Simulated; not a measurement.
# SiSb3: one candidate structure, part 3 of 4

Aim: relax SiSb3 from this start, anti-K3N type (P6_3/mcm, No. 193), and see where it ends.

DFT PBE, scalar-relativistic, plane waves, PAW. Earlier steps stand in the parts before.

### 4 Rough relaxation on the coarse mesh (candidate A)

input.yaml

```yaml
crystal:
  lattice:
    - [5.7154723214, 0.0, 0.0]
    - [-2.8577361607, 4.949744225, 0.0]
    - [0.0, 0.0, 7.3367707906]
  atoms:
    - { symbol: Si, position: [0.0, 0.0, 0.0] }
    - { symbol: Si, position: [0.0, 0.0, 0.5] }
    - { symbol: Sb, position: [0.3740710075, 0.0, 0.25] }
    - { symbol: Sb, position: [0.3740710075, 0.3740710075, 0.75] }
    - { symbol: Sb, position: [0.0, 0.3740710075, 0.25] }
    - { symbol: Sb, position: [0.6259289925, 0.0, 0.75] }
    - { symbol: Sb, position: [0.6259289925, 0.6259289925, 0.25] }
    - { symbol: Sb, position: [0.0, 0.6259289925, 0.75] }
basis:
  ecutwfc: 420
kpoints:
  mp_grid: { grid: [6, 6, 4] }
hamiltonian:
  xc: pbe
scf:
  occupations: { method: gaussian, width: 0.1 }
  lower_state_search: "off"
output:
  forces: true
  stress: true
  eigenvalues: true
relax:
  adjacent_minimum: "off"
  f_tol: 0.04
  max_steps: 70
  cell: { stress_tol: 0.4 }
```

The run is started by

```bash
$ dft run input.yaml --threads 1 --pin off --max-ram 2560MiB --backend cpu --events-out ev --progress --plain --runs-dir out
```

Log:

```text
Warning: RAYON_NUM_THREADS=1 ignored (pool sized by the plan → 1); use --threads N
Engine: dft, x86_64-unknown-linux-gnu
Pseudopotentials: kind: paw
Pseudopotential: Si, paw, valence charge 4, recommended cutoff 420 eV (normal), Si.paw
Pseudopotential: Sb, paw, valence charge 15, recommended cutoff 420 eV (normal), Sb.paw
Functional definition: PBE
  parameter kappa = 0.804
  parameter beta = 0.06672455060314922
  exchange = pbe_x(kappa = kappa, mu = beta*pi^2/3)
  correlation = pbe_c(beta = beta)
Crystal: 8 atoms, lattice volume = 207.558 Å³
Basis set: ecut = 420 eV, 4153 PW (Γ), exchange–correlation on 80×80×100 points (8 copies of the dense FFT grid, shifted against one another)
Bands: 59, of which v1, the nominal top of the filled ones, is band 49 counted from 1 (48 counted from 0)
Symmetry: 24 space group operations
Space group: P63/mcm (ITA 193), of the structure as read, at distance tolerance 5.9e-5 Å
k-points: 21 of 144
Non-local potential: Si, projectors of the file, l = 0: 2, l = 1: 2, l = 2: 2
Non-local potential: Sb, projectors of the file, l = 0: 2, l = 1: 2, l = 2: 2, l = 3: 2
PAW form: soft (Blöchl's): semilocal exchange-correlation on the pseudo side does not see the compensation charge
PAW one-centre angular grid: Si, 110 points (default); XC on 64 Gauss nodes
PAW one-centre angular grid: Sb, 590 points (default); XC on 64 Gauss nodes
Initial density: superposition of atomic densities (neutral atoms: chi_scale 0, normalization atom), corrected by the library's trained network
Initial wavefunctions: pseudopotential atomic-orbital guess
Functional: x = pbe(κ = 0.804, μ = 0.2195149727645171), c = pbe(β = 0.06672455060314922)
SCF iter   1: F=—  HF=-40176.121069 eV  |F-HF|=—  |Δ(HF+E_count)|=         —  Δρ=2.04e-3  dr2=9.04e-3  ethr=1.77e-3  ⟨swp⟩=8.0  Hψ=5105  notcnv=0  defer=2
preconditioner: auto → Kerker (q_TF=auto, 2.408 Å⁻¹)  [metal: Δε(μ)=0.104 eV  Ē_g=7.512 eV  σ=0.100 eV  W_gap=0.47  n_scr=52 (ndim 8)  ℏωp=15.9 eV  f_vac=0.000  D(μ)=3.89/eV (n_scr^D=22)]
SCF iter   2: F=—  HF=-40176.117958 eV  |F-HF|=—  |Δ(HF+E_count)|=   3.11e-3  Δρ=1.19e-3  dr2=3.07e-3  ethr=9.23e-6  ⟨swp⟩=2.0  Hψ=2452  notcnv=0  defer=2
SCF iter   3: F=—  HF=-40176.117913 eV  |F-HF|=—  |Δ(HF+E_count)|=   4.54e-5  Δρ=4.84e-4  dr2=5.10e-4  ethr=3.13e-6  ⟨swp⟩=3.0  Hψ=2278  notcnv=0  defer=2
SCF iter   4: F=—  HF=-40176.117803 eV  |F-HF|=—  |Δ(HF+E_count)|=   1.10e-4  Δρ=2.13e-4  dr2=7.84e-5  ethr=5.21e-7  ⟨swp⟩=2.2  Hψ=1445  notcnv=0  defer=2
SCF iter   5: F=—  HF=-40176.117752 eV  |F-HF|=—  |Δ(HF+E_count)|=   5.04e-5  Δρ=4.08e-5  dr2=6.22e-6  ethr=8.00e-8  ⟨swp⟩=2.0  Hψ=2208  notcnv=0  defer=2
SCF iter   6: F=—  HF=-40176.117755 eV  |F-HF|=—  |Δ(HF+E_count)|=   2.05e-6  Δρ=1.67e-5  dr2=5.75e-7  ethr=6.35e-9  ⟨swp⟩=2.0  Hψ=1582  notcnv=0  defer=2
SCF iter   7: F=-40176.117754 eV  HF=-40176.117754 eV  |F-HF|=1.21e-9  |Δ(HF+E_count)|=   4.79e-8  Δρ=2.43e-6  dr2=1.62e-8  ethr=1.02e-10  ⟨swp⟩=10.6  Hψ=5333  notcnv=0
SCF 1 converged in 7 iterations: F = -40176.117754 eV  dr2 = 1.62e-8
relax step   1: F+E_penalty+E_count = -40176.11775448 eV  Δ(F+E_penalty+E_count) = +0.000e0 eV  max|allowed force component| = 2.130e-1 eV/Å  Δτ_max = 0.0000 Å  P = +0.945 GPa  Ω = 207.558 Å³  (7 SCF iters, dr2 threshold 1.00e-7 eV, accepted)
Crystal: 8 atoms, lattice volume = 216.227 Å³
Basis set: ecut = 420 eV, 4237 PW (Γ), exchange–correlation on 80×80×100 points (8 copies of the dense FFT grid, shifted against one another)
Initial density: handed on by an earlier stage of this run
Initial wavefunctions: those handed on with the density
iter 1 solved again at ethr=1.32e-5 eV; its pass at ethr=3.10e-3 eV (dr2=1.29e-2 eV) is discarded
SCF iter   1: F=—  HF=-40176.114621 eV  |F-HF|=—  |Δ(HF+E_count)|=         —  Δρ=2.36e-3  dr2=1.21e-2  ethr=1.32e-5  ⟨swp⟩=3.2  Hψ=7569  notcnv=0
preconditioner: auto → Kerker (q_TF=auto, 2.391 Å⁻¹)  [metal: Δε(μ)=0.074 eV  Ē_g=7.320 eV  σ=0.100 eV  W_gap=0.39  n_scr=52 (ndim 8)  ℏωp=15.6 eV  f_vac=0.000  D(μ)=4.47/eV (n_scr^D=22)]
SCF iter   2: F=—  HF=-40176.113299 eV  |F-HF|=—  |Δ(HF+E_count)|=   1.32e-3  Δρ=1.42e-3  dr2=4.45e-3  ethr=1.23e-5  ⟨swp⟩=1.1  Hψ=1241  notcnv=0
SCF iter   3: F=—  HF=-40176.112654 eV  |F-HF|=—  |Δ(HF+E_count)|=   6.45e-4  Δρ=1.75e-4  dr2=1.19e-4  ethr=4.54e-6  ⟨swp⟩=2.0  Hψ=1610  notcnv=0
SCF iter   4: F=—  HF=-40176.112657 eV  |F-HF|=—  |Δ(HF+E_count)|=   3.55e-6  Δρ=6.37e-5  dr2=1.86e-5  ethr=1.21e-7  ⟨swp⟩=2.0  Hψ=1634  notcnv=0
SCF iter   5: F=—  HF=-40176.112659 eV  |F-HF|=—  |Δ(HF+E_count)|=   2.06e-6  Δρ=2.32e-5  dr2=1.75e-6  ethr=1.89e-8  ⟨swp⟩=2.8  Hψ=2239  notcnv=0
SCF iter   6: F=-40176.112660 eV  HF=-40176.112660 eV  |F-HF|=6.17e-8  |Δ(HF+E_count)|=   2.74e-7  Δρ=7.63e-6  dr2=1.23e-7  ethr=8.16e-10  ⟨swp⟩=7.4  Hψ=4902  notcnv=0
SCF 2 converged in 6 iterations: F = -40176.112660 eV  dr2 = 1.23e-7
relax step   2: F+E_penalty+E_count = -40176.11265982 eV  Δ(F+E_penalty+E_count) = +5.095e-3 eV  max|allowed force component| = 1.438e-1 eV/Å  Δτ_max = 0.0647 Å  P = -1.188 GPa  Ω = 216.227 Å³  energy of the carried Pulay correction = -1.794e-3 eV  (6 SCF iters, dr2 threshold 8.00e-7 eV, rejected (line search))
Crystal: 8 atoms, lattice volume = 211.373 Å³
Basis set: ecut = 420 eV, 4177 PW (Γ), exchange–correlation on 80×80×100 points (8 copies of the dense FFT grid, shifted against one another)
iter 1 solved again at ethr=2.11e-6 eV; its pass at ethr=3.10e-3 eV (dr2=2.07e-3 eV) is discarded
SCF iter   1: F=—  HF=-40176.159140 eV  |F-HF|=—  |Δ(HF+E_count)|=         —  Δρ=9.60e-4  dr2=1.83e-3  ethr=2.11e-6  ⟨swp⟩=3.2  Hψ=7441  notcnv=0
preconditioner: auto → Kerker (q_TF=auto, 2.400 Å⁻¹)  [metal: Δε(μ)=0.063 eV  Ē_g=7.428 eV  σ=0.100 eV  W_gap=0.33  n_scr=52 (ndim 8)  ℏωp=15.7 eV  f_vac=0.000  D(μ)=4.14/eV (n_scr^D=22)]
SCF iter   2: F=—  HF=-40176.158994 eV  |F-HF|=—  |Δ(HF+E_count)|=   1.47e-4  Δρ=5.93e-4  dr2=7.59e-4  ethr=1.87e-6  ⟨swp⟩=1.0  Hψ=1239  notcnv=0
SCF iter   3: F=—  HF=-40176.158898 eV  |F-HF|=—  |Δ(HF+E_count)|=   9.53e-5  Δρ=7.94e-5  dr2=2.85e-5  ethr=7.74e-7  ⟨swp⟩=2.0  Hψ=1615  notcnv=0
SCF iter   4: F=—  HF=-40176.158917 eV  |F-HF|=—  |Δ(HF+E_count)|=   1.88e-5  Δρ=2.59e-5  dr2=2.93e-6  ethr=2.90e-8  ⟨swp⟩=2.0  Hψ=1616  notcnv=0
SCF iter   5: F=—  HF=-40176.158892 eV  |F-HF|=—  |Δ(HF+E_count)|=   2.51e-5  Δρ=9.11e-6  dr2=2.35e-7  ethr=2.99e-9  ⟨swp⟩=3.0  Hψ=2381  notcnv=0
SCF iter   6: F=—  HF=-40176.158892 eV  |F-HF|=—  |Δ(HF+E_count)|=   8.14e-8  Δρ=2.63e-6  dr2=1.15e-8  ethr=2.40e-10  ⟨swp⟩=3.0  Hψ=2408  notcnv=0
SCF iter   7: F=-40176.158892 eV  HF=-40176.158892 eV  |F-HF|=4.37e-10  |Δ(HF+E_count)|=   1.17e-8  Δρ=5.31e-7  dr2=5.68e-10  ethr=5.22e-12  ⟨swp⟩=6.1  Hψ=4250  notcnv=0
SCF 3 converged in 7 iterations: F = -40176.158892 eV  dr2 = 5.68e-10
relax step   3: F+E_penalty+E_count = -40176.15889225 eV  Δ(F+E_penalty+E_count) = -4.114e-2 eV  max|allowed force component| = 3.155e-2 eV/Å  Δτ_max = 0.0400 Å  P = -0.034 GPa  Ω = 211.373 Å³  energy of the carried Pulay correction = -7.988e-4 eV  (7 SCF iters, accepted)
Initial wavefunctions: pseudopotential atomic-orbital guess (no wavefunctions were taken with the density)
iter 1 solved again at ethr=6.11e-7 eV; its pass at ethr=3.10e-3 eV (dr2=5.99e-4 eV) is discarded
SCF iter   1: F=—  HF=-40176.159674 eV  |F-HF|=—  |Δ(HF+E_count)|=         —  Δρ=1.82e-5  dr2=1.03e-7  ethr=6.11e-7  ⟨swp⟩=3.0  Hψ=7843  notcnv=0
eigensolver tolerance schedule: the retry pair's looser diagonalisation over-reported the residual by 5797.53 of it (diagonalisation noise at an unbounded share of the residual, at the tolerance the schedule requests for it); recorded, not acted on — ethr = c·dr2/N_el stays at c = 1.0e-1
preconditioner: auto → Kerker (q_TF=auto, 2.400 Å⁻¹)  [metal: Δε(μ)=0.065 eV  Ē_g=7.427 eV  σ=0.100 eV  W_gap=0.34  n_scr=52 (ndim 8)  ℏωp=15.7 eV  f_vac=0.000  D(μ)=4.13/eV (n_scr^D=22)]
SCF iter   2: F=—  HF=-40176.159664 eV  |F-HF|=—  |Δ(HF+E_count)|=   1.01e-5  Δρ=8.80e-6  dr2=2.17e-8  ethr=1.05e-10  ⟨swp⟩=3.7  Hψ=2710  notcnv=0
SCF iter   3: F=-40176.159664 eV  HF=-40176.159664 eV  |F-HF|=1.52e-8  |Δ(HF+E_count)|=   1.09e-7  Δρ=3.10e-6  dr2=2.79e-9  ethr=5.22e-12  ⟨swp⟩=8.2  Hψ=4999  notcnv=0
SCF 4 converged in 3 iterations: F = -40176.159664 eV  dr2 = 2.79e-9
relax step   4: F+E_penalty+E_count = -40176.15966370 eV  Δ(F+E_penalty+E_count) = -7.715e-4 eV  max|allowed force component| = 3.154e-2 eV/Å  Δτ_max = 0.0000 Å  P = -0.035 GPa  Ω = 211.373 Å³  stress off target by 5.10e-2 GPa  SCF on the basis re-selected at this cell (its energy is not comparable with the rows above)  (3 SCF iters)
basis re-selected at this cell: Δ(F+E_penalty+E_count) = -7.715e-4 eV, ΔP = -0.001 GPa vs the last step (what re-selecting the basis moved, of the pressure what is left beyond the Pulay correction that the steps carried, after the strain that the cell walked since its last selection, with what the two solves' SCF thresholds leave and, on support functions, any second-order correction that the steps lacked; it is no measure of the basis error at this ecutwfc). This SCF's stress stands 5.10e-2 GPa from its target on what of the cell is left free (relax.cell.stress_tol is 4.00e-1 GPa) and its largest allowed force component is 3.15e-2 eV/Å (relax.f_tol is 4.00e-2 eV/Å): within both
SCF converged after 3 iterations
Free energy (F): -40176.159664 eV
Harris-Foulkes:  -40176.159664 eV  (|F-HF|=1.52e-8)
Internal energy: -40176.138990 eV  (E = F + TS)
E sigma→0 (E₀):  -40176.149327 eV
Entropy (-TS):   -0.020674 eV (-2.584 meV/atom)
Fermi energy:    9.750922 eV
--- Per-component energies (eV) ---
  E_band       = -979.154792
  E_kinetic    = 1318.432905
  E_local      = -9733.257519  (includes V_loc(G=0)·N_el)
  E_nonlocal   = 2223.341784
  E_hartree    = 4425.683681
  E_xc         = -940.104701
  E_vxc        = -669.787532  (∫ρ·V_xc dr)
  E_paw        = -28475.830948  (= ΣΔE_a)
  E_vpaw       = -2969.253146  (= ΣTr[D̂ρ^β])
  E_aug_tail   = 0.000005  (compensation charges beyond the density's cutoff)
  E_ewald      = -8994.404197
  E_smearing   = -0.020674  (= −TS)
  E_closure    = 0.000000  (closes the sum)
  Σ components = -40176.159664   (vs F -40176.159664, Δ=0.00e0)
--- Forces (eV/Å), atoms counted from 1 ---
  atom   1  Si    -0.00000000     0.00000000     0.00000000
  atom   2  Si    -0.00000000    -0.00000000     0.00000000
  atom   3  Sb     0.03153808    -0.00000000     0.00000000
  atom   4  Sb     0.01576904     0.02731278     0.00000000
  atom   5  Sb    -0.01576904     0.02731278     0.00000000
  atom   6  Sb    -0.03153808     0.00000000     0.00000000
  atom   7  Sb    -0.01576904    -0.02731278     0.00000000
  atom   8  Sb     0.01576904    -0.02731278     0.00000000
  max |Σ_I F_I| component: 3.12e-17 eV/Å
--- Stress (GPa, compression-positive) ---
       -0.050980      -0.000000       0.000000
       -0.000000      -0.050980       0.000000
        0.000000       0.000000      -0.004094
  P = ⅓ Tr σ = -0.0354 GPa (-0.354 kbar)
--- Band table (eV; the first three rows and the last of 21) ---
  k-point 0: bands = ["-19.3336", "-19.3336", "-19.3335", "-19.3335", "-19.3146", "-19.3102", "-19.2821", "-19.2818", "-19.2815", "-19.2795", "-19.2795", "-19.2794", "-19.2794", "-19.2749", "-19.2545", "-19.2545", "-19.2532", "-19.2532", "-19.2309", "-19.2268", "-19.2254", "-19.2177", "-19.2169", "-19.2169", "-19.2150", "-19.2150", "-19.1962", "-19.1962", "-19.1923", "-19.1923", "-2.8165", "-1.3724", "1.6771", "1.9347", "1.9347", "2.0752", "2.0752", "2.9852", "5.6411", "5.8417", "6.0371", "6.0371", "6.4875", "6.6090", "6.6090", "7.4343", "7.4343", "8.0771", "8.2098", "9.1094", "9.1094", "11.3245", "13.4101", "13.4687", "13.4687", "13.5864", "14.2925", "14.2925", "14.9658"]
  k-point 1: bands = ["-19.3336", "-19.3336", "-19.3335", "-19.3335", "-19.3139", "-19.3108", "-19.2821", "-19.2817", "-19.2807", "-19.2795", "-19.2795", "-19.2794", "-19.2794", "-19.2759", "-19.2545", "-19.2545", "-19.2535", "-19.2535", "-19.2304", "-19.2277", "-19.2239", "-19.2187", "-19.2168", "-19.2168", "-19.2154", "-19.2154", "-19.1954", "-19.1954", "-19.1926", "-19.1926", "-2.6725", "-1.7023", "1.9702", "1.9702", "2.0712", "2.0712", "2.1590", "3.0123", "5.5953", "5.7450", "5.8845", "5.8845", "6.0978", "6.0978", "6.3379", "7.0518", "8.3139", "8.3139", "8.8037", "9.4860", "9.4860", "12.0159", "12.7423", "12.7423", "13.2030", "13.7286", "13.7286", "13.8877", "14.5564"]
  k-point 2: bands = ["-19.3336", "-19.3336", "-19.3336", "-19.3336", "-19.3123", "-19.3123", "-19.2819", "-19.2819", "-19.2795", "-19.2795", "-19.2795", "-19.2795", "-19.2783", "-19.2783", "-19.2541", "-19.2541", "-19.2541", "-19.2541", "-19.2291", "-19.2291", "-19.2213", "-19.2213", "-19.2162", "-19.2162", "-19.2162", "-19.2162", "-19.1938", "-19.1938", "-19.1938", "-19.1938", "-2.2639", "-2.2639", "2.0368", "2.0368", "2.0368", "2.0368", "2.8603", "2.8603", "5.7705", "5.7705", "5.7845", "5.7845", "5.7845", "5.7845", "6.0194", "6.0194", "9.4737", "9.4737", "9.4737", "9.4737", "10.3376", "10.3376", "12.4522", "12.4522", "12.4522", "12.4522", "14.6664", "14.6664", "14.6664"]
  k-point 20: bands = ["-19.3576", "-19.3576", "-19.3576", "-19.3576", "-19.3260", "-19.3260", "-19.2866", "-19.2866", "-19.2673", "-19.2673", "-19.2673", "-19.2673", "-19.2451", "-19.2451", "-19.2451", "-19.2451", "-19.2451", "-19.2451", "-19.2300", "-19.2300", "-19.2160", "-19.2160", "-19.2160", "-19.2160", "-19.2097", "-19.2097", "-19.2097", "-19.2097", "-19.1965", "-19.1965", "-0.7231", "-0.7231", "-0.1356", "-0.1356", "-0.1356", "-0.1356", "4.1438", "4.1438", "6.5513", "6.5513", "6.5513", "6.5513", "6.7728", "6.7728", "7.8370", "7.8370", "7.8370", "7.8370", "11.2973", "11.2973", "11.2973", "11.2973", "11.9479", "11.9479", "12.3767", "12.3767", "13.8588", "13.8588", "13.8588"]
--- Relaxed structure (3 steps of the walk, 2 accepted, 1 SCFs on fresh bases) ---
  F+E_penalty+E_count = -40176.15966370 eV   max|allowed force component| = 3.154e-2 eV/Å   (the final SCF, on the basis selected at the relaxed cell)
  cell:  # Å, volume = 211.3735 Å³
    - [5.773184987349276, 0.0, 0.0]
    - [-2.886592493674638, 4.9997248597914155, 0.0]
    - [0.0, 0.0, 7.32299708428008]
  atoms:
    - { symbol: Si, position: [-1.73763649804081e-36, -2.5939790783097416e-35, 0.0] }
    - { symbol: Si, position: [2.9818283731810557e-35, 2.5939790783097416e-35, 0.49999999999999994] }
    - { symbol: Sb, position: [0.3670754186599405, 0.0, 0.24999999999999997] }
    - { symbol: Sb, position: [0.36707541865994053, 0.36707541865994053, 0.75] }
    - { symbol: Sb, position: [2.7755575615628914e-17, 0.36707541865994053, 0.24999999999999997] }
    - { symbol: Sb, position: [0.6329245813400595, 0.0, 0.75] }
    - { symbol: Sb, position: [0.6329245813400595, 0.6329245813400595, 0.24999999999999997] }
    - { symbol: Sb, position: [0.0, 0.6329245813400595, 0.75] }
```

It took 34 s on 1 thread of Intel Xeon 6975P-C (Granite Rapids), shared host; peak memory 0.6 GiB.

Relaxation path:

```csv
step,E - E(step 1) (eV/cell),largest force component (eV/Å),pressure (GPa),volume (Å³)
1,0.0000,0.2130,0.94,207.56
2,0.0051,0.1438,-1.19,216.23
3,-0.0411,0.0315,-0.03,211.37
4,-0.0419,0.0315,-0.04,211.37
```

Step 1 is the start. Step 4 repeats the geometry before it on a plane-wave basis chosen anew for that cell, so its energy need not be comparable with the rows above. Step 2 was tried and not accepted.

|  | before | after | change |
| --- | --- | --- | --- |
| a (Å) | 5.715 | 5.773 | +1.0 % |
| b (Å) | 5.715 | 5.773 | +1.0 % |
| c (Å) | 7.337 | 7.323 | -0.2 % |
| volume (Å³/atom) | 25.94 | 26.42 | +1.8 % |
| shortest distance (Å) | 2.817 | 2.800 | -0.6 % |
| space group (0.01 Å) | P6_3/mcm | P6_3/mcm | same |

The run keeps the 24 symmetry operations of the start, so it could not have lowered the symmetry.

(Continued in part 4 of 4.)
